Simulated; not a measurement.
**LuAlP2: how the settings move a single-point run**

Aim: see which settings change the result for LuAlP2, by how much, and at what cost. The cell is built on a prototype (ordering on rocksalt) and needn't be the phase found in nature.

Computed with an electronic-structure code (reference: DFT, PBE, plane waves, PAW, unless a step's input says otherwise).

## (1) The system as given

It takes space group R-3m (No. 166, trigonal). The conventional cell has a = 3.753 Å, b = 3.753 Å, c = 18.260 Å, α = 90.00°, β = 90.00°, γ = 120.00°. Around Al (site symmetry -3m) lie 6 P at 2.56 Å. Around Lu (site symmetry -3m) lie 6 P at 2.74 Å. P (site symmetry 3m) is surrounded by 3 Al at 2.56 Å and 3 Lu at 2.74 Å.

Structure file:

```cif
data_structure
_symmetry_space_group_name_H-M 'R-3m:H'
_symmetry_Int_Tables_number 166
_cell_length_a 3.7525
_cell_length_b 3.7525
_cell_length_c 18.2605
_cell_angle_alpha 90.000
_cell_angle_beta 90.000
_cell_angle_gamma 120.000
_cell_volume 222.69
loop_
_atom_site_label
_atom_site_type_symbol
_atom_site_symmetry_multiplicity
_atom_site_Wyckoff_symbol
_atom_site_fract_x
_atom_site_fract_y
_atom_site_fract_z
_atom_site_occupancy
Al1 Al 3 a 0.00000 0.00000 0.00000 1
Lu1 Lu 3 b 0.66667 0.33333 0.83333 1
P1 P 6 c 0.33333 0.66667 0.92554 1
```

## (2) The reference run

The input, input.yaml:

```yaml
crystal:
  lattice:
    - [1.8762713809, 1.0832657868, 6.0868318336]
    - [-1.8762713809, 1.0832657868, 6.0868318336]
    - [0.0, -2.1665315737, 6.0868318336]
  atoms:
    - { symbol: Al, position: [1.0, 0.0, 0.0] }
    - { symbol: Lu, position: [0.5, 0.5, 0.5] }
    - { symbol: P, position: [0.2588714074, 0.2588714074, 0.2588714074] }
    - { symbol: P, position: [0.7411285926, 0.7411285926, 0.7411285926] }
kpoints:
  mp_grid: { grid: [6, 6, 6] }
hamiltonian:
  xc: pbe
scf:
  occupations: { method: fermi_dirac, width: 0.02 }
  n_extra_bands: 5
output:
  forces: true
  stress: true
  eigenvalues: true
  write_density: true
  write_potential: true
  elf: true
  volumetric_format: npy
```

The run is started by

```console
dft run input.yaml --threads 4 --pin off --max-ram 3686MiB --backend cpu --events-out ev --progress --plain --runs-dir out
```

Output (excerpt; [...] marks lines left out):

```text
Warning: RAYON_NUM_THREADS=4 ignored (pool sized by the plan → 4); use --threads N
[...]
scf.n_extra_bands = 5 over 19 filled bands (N_el = 38.0): the run solves 24 bands
[...]
Pseudopotentials: kind: paw
Pseudopotential: Al, paw, valence charge 3, recommended cutoff 420 eV (normal), Al.paw
Pseudopotential: Lu, paw, valence charge 25, recommended cutoff 420 eV (normal), Lu.paw
Pseudopotential: P, paw, valence charge 5, recommended cutoff 420 eV (normal), P.paw
Functional definition: PBE
[...]
Crystal: 4 atoms, lattice volume = 74.229 Å³
Basis set: ecut = 420 eV, 1443 PW (Γ), FFT grids on a1−a2, a2, −a2+a3, exchange–correlation on 54×90×54 points (8 copies of the dense FFT grid, shifted against one another)
Bands: 24, of which v1, the nominal top of the filled ones, is band 19 counted from 1 (18 counted from 0)
Symmetry: 12 space group operations
Space group: R-3m (ITA 166), of the structure as read, at distance tolerance 4.2e-5 Å
k-points: 32 of 216
[...]
SCF iter   1: F=—  HF=-16784.724355 eV  |F-HF|=—  |Δ(HF+E_count)|=         —  Δρ=1.90e-3  dr2=7.01e-3  ethr=1.77e-3  ⟨swp⟩=7.4  Hψ=4207  notcnv=0
[...]
SCF iter   7: F=-16784.722391 eV  HF=-16784.722391 eV  |F-HF|=2.94e-9  |Δ(HF+E_count)|=   4.68e-8  Δρ=1.09e-5  dr2=9.54e-8  ethr=2.63e-10  ⟨swp⟩=13.1  Hψ=7154  notcnv=0
[...]
SCF converged after 7 iterations
Free energy (F): -16784.722391 eV
[...]
E sigma→0 (E₀):  -16784.722032 eV
Entropy (-TS):   -0.000719 eV (-0.180 meV/atom)
Fermi energy:    10.851408 eV
[...]
--- Forces (eV/Å), atoms counted from 1 ---
  atom   1  Al    -0.00000000     0.00000000     0.00000000
  atom   2  Lu     0.00000000     0.00000000     0.00000000
  atom   3  P      0.00000000    -0.00000000     0.06067933
  atom   4  P      0.00000000     0.00000000    -0.06067933
[...]
--- Stress (GPa, compression-positive) ---
        0.835707      -0.000000      -0.000000
        0.000000       0.835707      -0.000000
        0.000000      -0.000000       0.954037
  P = ⅓ Tr σ = 0.8752 GPa (8.752 kbar)
--- Band table (eV; the first three rows and the last of 32) ---
  k-point 0: bands = ["-45.0895", "-15.8790", "-15.7126", "-15.7126", "-1.4476", "1.1807", "4.8530", "6.1066", "6.1067", "6.1067", "6.1291", "6.1506", "6.1506", "6.1906", "9.2630", "9.2630", "10.8662", "10.8662", "11.4496", "12.8536", "13.2301", "13.2301", "13.9813", "14.1560"]
[...]
```

It took 1.1 s on 4 threads of Intel Xeon 6975P-C (Granite Rapids), shared host; peak memory 0.47 GiB.

## (3) Changed: xc lda

Edit input.yaml of step 2 so:

```diff
@@ -13,3 +13,3 @@
 hamiltonian:
-  xc: pbe
+  xc: lda
 scf:
@@ -21,5 +21 @@
   eigenvalues: true
-  write_density: true
-  write_potential: true
-  elf: true
-  volumetric_format: npy
```

The run is started by

```console
dft run input.yaml --threads 4 --pin off --max-ram 3686MiB --backend cpu --events-out ev --progress --plain --runs-dir out
```

Output (excerpt; [...] marks lines left out):

```text
Warning: RAYON_NUM_THREADS=4 ignored (pool sized by the plan → 4); use --threads N
[...]
scf.n_extra_bands = 5 over 19 filled bands (N_el = 38.0): the run solves 24 bands
[...]
Pseudopotentials: kind: paw
Pseudopotential: Al, paw, valence charge 3, recommended cutoff 420 eV (normal), Al.paw
Pseudopotential: Lu, paw, valence charge 25, recommended cutoff 420 eV (normal), Lu.paw
Pseudopotential: P, paw, valence charge 5, recommended cutoff 420 eV (normal), P.paw
Functional definition: SPW92
[...]
Crystal: 4 atoms, lattice volume = 74.229 Å³
Basis set: ecut = 420 eV, 1443 PW (Γ), FFT grids on a1−a3, a2−a3, a3
Bands: 24, of which v1, the nominal top of the filled ones, is band 19 counted from 1 (18 counted from 0)
Symmetry: 12 space group operations
Space group: R-3m (ITA 166), of the structure as read, at distance tolerance 4.2e-5 Å
k-points: 32 of 216
[...]
SCF iter   1: F=—  HF=-16461.356448 eV  |F-HF|=—  |Δ(HF+E_count)|=         —  Δρ=4.30e-3  dr2=1.05e-2  ethr=1.77e-3  ⟨swp⟩=7.6  Hψ=4176  notcnv=0
[...]
SCF iter   8: F=-16461.352552 eV  HF=-16461.352552 eV  |F-HF|=5.32e-9  |Δ(HF+E_count)|=   8.92e-8  Δρ=1.93e-6  dr2=7.93e-9  ethr=1.33e-10  ⟨swp⟩=6.2  Hψ=3612  notcnv=0
[...]
SCF converged after 8 iterations
Free energy (F): -16461.352552 eV
[...]
E sigma→0 (E₀):  -16461.352246 eV
Entropy (-TS):   -0.000612 eV (-0.153 meV/atom)
Fermi energy:    10.615558 eV
[...]
--- Forces (eV/Å), atoms counted from 1 ---
  atom   1  Al     0.00000000     0.00000000    -0.00000000
  atom   2  Lu     0.00000000     0.00000000     0.00000000
  atom   3  P      0.00000000     0.00000000    -0.12089058
  atom   4  P      0.00000000    -0.00000000     0.12089058
[...]
--- Stress (GPa, compression-positive) ---
       -4.677938       0.000000       0.000000
        0.000000      -4.677938      -0.000000
       -0.000000      -0.000000      -4.483935
  P = ⅓ Tr σ = -4.6133 GPa (-46.133 kbar)
--- Band table (eV; the first three rows and the last of 32) ---
[... band rows left out ...]
[...]
```

It took 0.93 s on 4 threads of Intel Xeon 6975P-C (Granite Rapids), shared host; peak memory 0.42 GiB.

After a change of functional the difference of the totals has no physical meaning; the pressure goes from 0.9 to -4.6 GPa and the largest force goes from 0.06 to 0.12 eV/Å. At this fixed cell a lower pressure means that this functional prefers a smaller volume than the reference.

## (4) Changing settings: occupations.method methfessel_paxton, occupations.width 0.05

Edit input.yaml of step 2 so:

```diff
@@ -15,3 +15,3 @@
 scf:
-  occupations: { method: fermi_dirac, width: 0.02 }
+  occupations: { method: methfessel_paxton, width: 0.05 }
   n_extra_bands: 5
@@ -21,5 +21 @@
   eigenvalues: true
-  write_density: true
-  write_potential: true
-  elf: true
-  volumetric_format: npy
```

The run is started by

```console
dft run input.yaml --threads 4 --pin off --max-ram 3686MiB --backend cpu --events-out ev --progress --plain --runs-dir out
```

Output (excerpt; [...] marks lines left out):

```text
Warning: RAYON_NUM_THREADS=4 ignored (pool sized by the plan → 4); use --threads N
[...]
scf.n_extra_bands = 5 over 19 filled bands (N_el = 38.0): the run solves 24 bands
[...]
Pseudopotentials: kind: paw
Pseudopotential: Al, paw, valence charge 3, recommended cutoff 420 eV (normal), Al.paw
Pseudopotential: Lu, paw, valence charge 25, recommended cutoff 420 eV (normal), Lu.paw
Pseudopotential: P, paw, valence charge 5, recommended cutoff 420 eV (normal), P.paw
Functional definition: PBE
[...]
Crystal: 4 atoms, lattice volume = 74.229 Å³
Basis set: ecut = 420 eV, 1443 PW (Γ), FFT grids on a1−a3, a2−a3, a3, exchange–correlation on 54×54×90 points (8 copies of the dense FFT grid, shifted against one another)
Bands: 24, of which v1, the nominal top of the filled ones, is band 19 counted from 1 (18 counted from 0)
Symmetry: 12 space group operations
[...]
Free energy (F): -16784.721925 eV
[...]
E sigma→0 (E₀):  -16784.721969 eV
Entropy (-TS):   0.000177 eV (0.044 meV/atom)
Fermi energy:    10.831878 eV
Step filling:    the computed levels leave a gap of 0.0655 eV = 1.3 smearing widths at the electron count; against every level under it full and every level over it empty, smearing changes F+E_penalty+E_count by +0.196 meV and its σ→0 estimate by +0.152 meV
[...]
--- Forces (eV/Å), atoms counted from 1 ---
  atom   1  Al    -0.00000000     0.00000000    -0.00000000
  atom   2  Lu    -0.00000000    -0.00000000    -0.00000000
  atom   3  P      0.00000000    -0.00000000     0.05888098
  atom   4  P      0.00000000     0.00000000    -0.05888098
[...]
--- Stress (GPa, compression-positive) ---
        0.804497       0.000000       0.000000
       -0.000000       0.804497      -0.000000
        0.000000      -0.000000       1.003175
  P = ⅓ Tr σ = 0.8707 GPa (8.707 kbar)
--- Band table (eV; the first three rows and the last of 32) ---
[... band rows left out ...]
[...]
```

Wall time 0.88 s (4 threads of Intel Xeon 6975P-C (Granite Rapids), shared host); peak memory 0.46 GiB.

Changing the smearing hardly moves the energy: 0.0 meV/atom.

## (5) Variant: occupations.method gaussian, occupations.width 0.05

Edit input.yaml of step 2 so:

```diff
@@ -15,3 +15,3 @@
 scf:
-  occupations: { method: fermi_dirac, width: 0.02 }
+  occupations: { method: gaussian, width: 0.05 }
   n_extra_bands: 5
@@ -21,5 +21 @@
   eigenvalues: true
-  write_density: true
-  write_potential: true
-  elf: true
-  volumetric_format: npy
```

The run is started by

```console
dft run input.yaml --threads 4 --pin off --max-ram 3686MiB --backend cpu --events-out ev --progress --plain --runs-dir out
```

Output (excerpt; [...] marks lines left out):

```text
Warning: RAYON_NUM_THREADS=4 ignored (pool sized by the plan → 4); use --threads N
[...]
scf.n_extra_bands = 5 over 19 filled bands (N_el = 38.0): the run solves 24 bands
[...]
Pseudopotentials: kind: paw
Pseudopotential: Al, paw, valence charge 3, recommended cutoff 420 eV (normal), Al.paw
Pseudopotential: Lu, paw, valence charge 25, recommended cutoff 420 eV (normal), Lu.paw
Pseudopotential: P, paw, valence charge 5, recommended cutoff 420 eV (normal), P.paw
Functional definition: PBE
[...]
Crystal: 4 atoms, lattice volume = 74.229 Å³
Basis set: ecut = 420 eV, 1443 PW (Γ), FFT grids on a1−a3, a2−a3, a3, exchange–correlation on 54×54×90 points (8 copies of the dense FFT grid, shifted against one another)
Bands: 24, of which v1, the nominal top of the filled ones, is band 19 counted from 1 (18 counted from 0)
Symmetry: 12 space group operations
[...]
SCF iter   1: F=—  HF=-16784.724238 eV  |F-HF|=—  |Δ(HF+E_count)|=         —  Δρ=1.90e-3  dr2=7.11e-3  ethr=1.77e-3  ⟨swp⟩=7.3  Hψ=4081  notcnv=0
[...]
SCF iter   7: F=-16784.722352 eV  HF=-16784.722352 eV  |F-HF|=4.64e-9  |Δ(HF+E_count)|=   4.13e-8  Δρ=1.03e-5  dr2=8.80e-8  ethr=2.63e-10  ⟨swp⟩=9.8  Hψ=4945  notcnv=0
[...]
SCF converged after 7 iterations
Free energy (F): -16784.722352 eV
[...]
E sigma→0 (E₀):  -16784.722016 eV
Entropy (-TS):   -0.000671 eV (-0.168 meV/atom)
Fermi energy:    10.850146 eV
[...]
--- Forces (eV/Å), atoms counted from 1 ---
  atom   1  Al     0.00000000    -0.00000000    -0.00000000
  atom   2  Lu     0.00000000     0.00000000    -0.00000000
  atom   3  P      0.00000000    -0.00000000     0.06067655
  atom   4  P      0.00000000     0.00000000    -0.06067655
[...]
--- Stress (GPa, compression-positive) ---
        0.838020       0.000000      -0.000000
        0.000000       0.838020      -0.000000
        0.000000      -0.000000       0.952864
  P = ⅓ Tr σ = 0.8763 GPa (8.763 kbar)
--- Band table (eV; the first three rows and the last of 32) ---
[... band rows left out ...]
[...]
```

Wall time 0.79 s (4 threads of Intel Xeon 6975P-C (Granite Rapids), shared host); peak memory 0.47 GiB.

Changing the smearing hardly moves the energy: 0.0 meV/atom.

(Continued in part 2 of 2.)
